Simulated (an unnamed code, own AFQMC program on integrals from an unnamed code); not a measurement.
# The tantalum atom (quartet): AFQMC on the coupled-cluster ladder, def2-TZVP, part 2 of 2

unnamed code, Gaussian basis, and an in-house AFQMC program on its integrals; all values are calculated; def2-TZVP, frozen cores.

## (14) Phaseless AFQMC, CISD trial on UHF

It reads the integrals that the CCSD(T) run on this determinant wrote.

On the command line:

```bash
> afqmc ham --method phaseless --trial cisd --walkers 4000 --populations 20 --least-time 60 --time-step 0.005 --steps-per-block 50 --equilibration-blocks 40 --max-blocks 4000 --target-error 8e-05 --factor-cut 1e-05 --start spin_pure --seed 5374 --release-times 0.24,0.5,1,1.5 --release-step 0.02 --release-every 3 --taylor-order 6
```

The log of the run:

```text
orbitals 36  electrons 4 1  factors 236 of 236
reference energy -56.29083022 Eh
CCSD correlation -0.07278772 Eh in 12 cycles, weight of the determinant in the CISD state 0.9054
energy of the start -56.363518 Eh
 block  time / (1/Eh)  mean weight  energy / Eh
     1     0.250  1.0000  -56.363505
     2     0.500  0.9999  -56.363815
     3     0.750  0.9999  -56.364187
     4     1.000  1.0000  -56.364584
     5     1.250  0.9998  -56.364852
     6     1.500  0.9999  -56.365242
     7     1.750  1.0000  -56.365496
     8     2.000  0.9999  -56.365638
     9     2.250  0.9999  -56.365977
    10     2.500  1.0000  -56.366149
    11     2.750  1.0000  -56.366263
    13     3.250  0.9999  -56.366512
    15     3.750  1.0000  -56.366760
    17     4.250  0.9999  -56.366928
    19     4.750  1.0000  -56.366957
    21     5.250  1.0000  -56.367117
    23     5.750  1.0000  -56.367596
    25     6.250  0.9999  -56.367635
    27     6.750  1.0000  -56.367489
    29     7.250  0.9996  -56.367352
    31     7.750  1.0003  -56.367316
    33     8.250  1.0000  -56.367226
    35     8.750  1.0001  -56.367500
    37     9.250  1.0001  -56.367605
    39     9.750  1.0001  -56.366878
    41    10.250  1.0001  -56.367417
    43    10.750  0.9999  -56.367498
    45    11.250  1.0000  -56.367290
    47    11.750  1.0000  -56.367509
    49    12.250  0.9998  -56.367196
    51    12.750  1.0001  -56.367447
    53    13.250  0.9999  -56.367143
    55    13.750  0.9999  -56.366963
    57    14.250  1.0000  -56.367410
    59    14.750  1.0000  -56.367282
    61    15.250  1.0000  -56.367329
    63    15.750  1.0002  -56.367378
    65    16.250  1.0000  -56.367059
    67    16.750  0.9998  -56.367172
    69    17.250  0.9997  -56.367134
    71    17.750  1.0002  -56.366983
    73    18.250  1.0000  -56.367083
    75    18.750  0.9997  -56.367154
    77    19.250  1.0001  -56.367060
    79    19.750  1.0002  -56.366903
    81    20.250  1.0000  -56.366838
    83    20.750  0.9999  -56.366638
    85    21.250  0.9999  -56.367086
    87    21.750  1.0000  -56.366875
    89    22.250  1.0000  -56.367041
error from the spread of 20 populations
released: time / (1/Eh)  energy / Eh  error  mean overlap
  0.24  -56.367331  0.000058  0.9993
  0.50  -56.367458  0.000079  0.9993
  1.00  -56.367628  0.000062  0.9978
  1.50  -56.367739  0.000091  0.9991
energy -56.367151 +/- 0.000056 Eh
```

Energy -1533.8283 ± 0.0015 eV. Caveats: constraint bias not in the error.

## (15) Phaseless AFQMC, single-determinant trial on UHF

It reads the integrals that the CCSD(T) run on this determinant wrote.

On the command line:

```bash
> afqmc ham --method phaseless --trial hf --walkers 4000 --populations 20 --least-time 40 --time-step 0.005 --steps-per-block 20 --equilibration-blocks 160 --max-blocks 4000 --target-error 0.00042 --factor-cut 1e-05 --start spin_pure --seed 2357 --taylor-order 6
```

The log of the run:

```text
orbitals 36  electrons 4 1  factors 236 of 236
reference energy -56.29083022 Eh
CCSD correlation -0.07278772 Eh in 12 cycles, weight of the determinant in the CISD state 0.9054
energy of the start -56.290979 Eh
 block  time / (1/Eh)  mean weight  energy / Eh
     1     0.100  1.0002  -56.299922
     2     0.200  1.0003  -56.307457
     3     0.300  1.0002  -56.313688
     4     0.400  1.0003  -56.318988
     5     0.500  1.0003  -56.323531
     6     0.600  1.0004  -56.327696
     7     0.700  1.0003  -56.331324
     8     0.800  1.0002  -56.334077
     9     0.900  1.0002  -56.336791
    10     1.000  1.0002  -56.338573
    15     1.500  1.0001  -56.345846
    22     2.200  0.9999  -56.352095
    29     2.900  0.9999  -56.357585
    36     3.600  1.0000  -56.358962
    43     4.300  1.0001  -56.360414
    50     5.000  0.9998  -56.361927
    57     5.700  1.0001  -56.362649
    64     6.400  0.9998  -56.362564
    71     7.100  1.0001  -56.363311
    78     7.800  1.0000  -56.367110
    85     8.500  0.9999  -56.365763
    92     9.200  0.9998  -56.364152
    99     9.900  1.0000  -56.365557
   106    10.600  1.0001  -56.366045
   113    11.300  0.9999  -56.367209
   120    12.000  0.9995  -56.364117
   127    12.700  1.0002  -56.362574
   134    13.400  0.9998  -56.363768
   141    14.100  1.0001  -56.364953
   148    14.800  1.0000  -56.362305
   155    15.500  1.0004  -56.362618
   162    16.200  0.9993  -56.363409
   169    16.900  1.0005  -56.364848
   176    17.600  1.0001  -56.360945
   183    18.300  1.0004  -56.360966
   190    19.000  0.9997  -56.360919
   197    19.700  1.0002  -56.363469
   204    20.400  1.0000  -56.362151
   211    21.100  1.0004  -56.363009
   218    21.800  0.9997  -56.364726
   225    22.500  1.0001  -56.362244
   232    23.200  1.0001  -56.362109
   239    23.900  1.0000  -56.362836
   246    24.600  1.0001  -56.363144
   253    25.300  1.0000  -56.361419
   260    26.000  0.9998  -56.360799
   267    26.700  1.0002  -56.361513
   274    27.400  1.0001  -56.360062
error from the spread of 20 populations
energy -56.362137 +/- 0.000415 Eh
```

Energy -1533.6919 ± 0.0113 eV. Caveats: constraint bias not in the error.

## (16) Free-projection AFQMC, CISD trial on UHF

It reads the integrals that the CCSD(T) run on this determinant wrote.

On the command line:

```bash
> afqmc ham --method free --trial cisd --walkers 4000 --time-step 0.03 --max-blocks 4000 --target-error 0.00017 --factor-cut 1e-05 --seed 5588 --times 0,0.3,0.6,1.2,1.8,2.4,3.6,4.8,6 --taylor-order 8
```

The log of the run:

```text
orbitals 36  electrons 4 1  factors 236 of 236
reference energy -56.29083022 Eh
CCSD correlation -0.07278772 Eh in 12 cycles, weight of the determinant in the CISD state 0.9054
repeat  energy at the last time / Eh  error
    10  -56.368214  0.000037
    20  -56.368228  0.000026
    30  -56.368041  0.000182
    40  -56.368084  0.000137
time / (1/Eh)  energy / Eh  error  mean overlap
  0.00  -56.363618  0.000002  1.1046
  0.30  -56.365209  0.000007  1.1038
  0.60  -56.366097  0.000008  1.1043
  1.20  -56.366996  0.000012  1.1041
  1.80  -56.367403  0.000013  1.1068
  2.40  -56.367645  0.000013  1.1083
  3.60  -56.367926  0.000018  1.1131
  4.80  -56.368105  0.000023  1.1193
  6.00  -56.368086  0.000133  1.1204
energy -56.368086 +/- 0.000133 Eh
```

Energy -1533.8537 ± 0.0036 eV. The run doesn't count as converged. Caveats: remainder of the start not in the error; phase noise grows fast.

## (17) All levels side by side

The full CI on restricted orbitals is not used as the yardstick for these unrestricted rows.

On the UHF determinant, counted from CCSDTQ (a yardstick, not exact):

| level | energy (eV) | from CCSDTQ (meV) | statistical error (meV) |
| --- | --- | --- | --- |
| HF | -1531.7515 | +2117.9 |  |
| MP2 | -1533.3182 | +551.2 |  |
| CCSD | -1533.7322 | +137.2 |  |
| CCSD(T) | -1533.8219 | +47.5 |  |
| CCSDT(Q) | -1533.8677 | +1.7 |  |
| CCSDTQ | -1533.8694 | 0.0 |  |
| Phaseless AFQMC, CISD trial, step 0.005, 4000 walkers | -1533.8283 | +41.1 | 1.5 |
| Phaseless AFQMC, single-determinant trial, step 0.005, 4000 walkers | -1533.6919 | +177.5 | 11.3 |

The functionals' totals stand on their own zeros and serve differences with other points: PBE -1547.165 eV; r2SCAN -1547.204 eV; PBE0 -1546.221 eV; B3LYP -1547.305 eV; wB97M-V -1544.409 eV; B2PLYP -1541.603 eV.

## (18) Outcome

This closing draws on all 2 parts.

```
                                                    quantity              value
                                  CCSD(T) on UHF from CCSDTQ          +47.5 meV
              Phaseless AFQMC, CISD trial on UHF from CCSDTQ    +41.1 ± 1.5 meV
Phaseless AFQMC, single-determinant trial on UHF from CCSDTQ  +177.5 ± 11.3 meV
```

**Reading.** On UHF the phaseless walk with the CISD trial lies +41.1 meV from CCSDTQ, 27 times its error bar. A single-determinant trial moves the result by +136.5 meV. Error bars are statistical and leave out the constraint, the time step and what remains of the start. Ta carries a core potential, and spin-orbit coupling is left out.
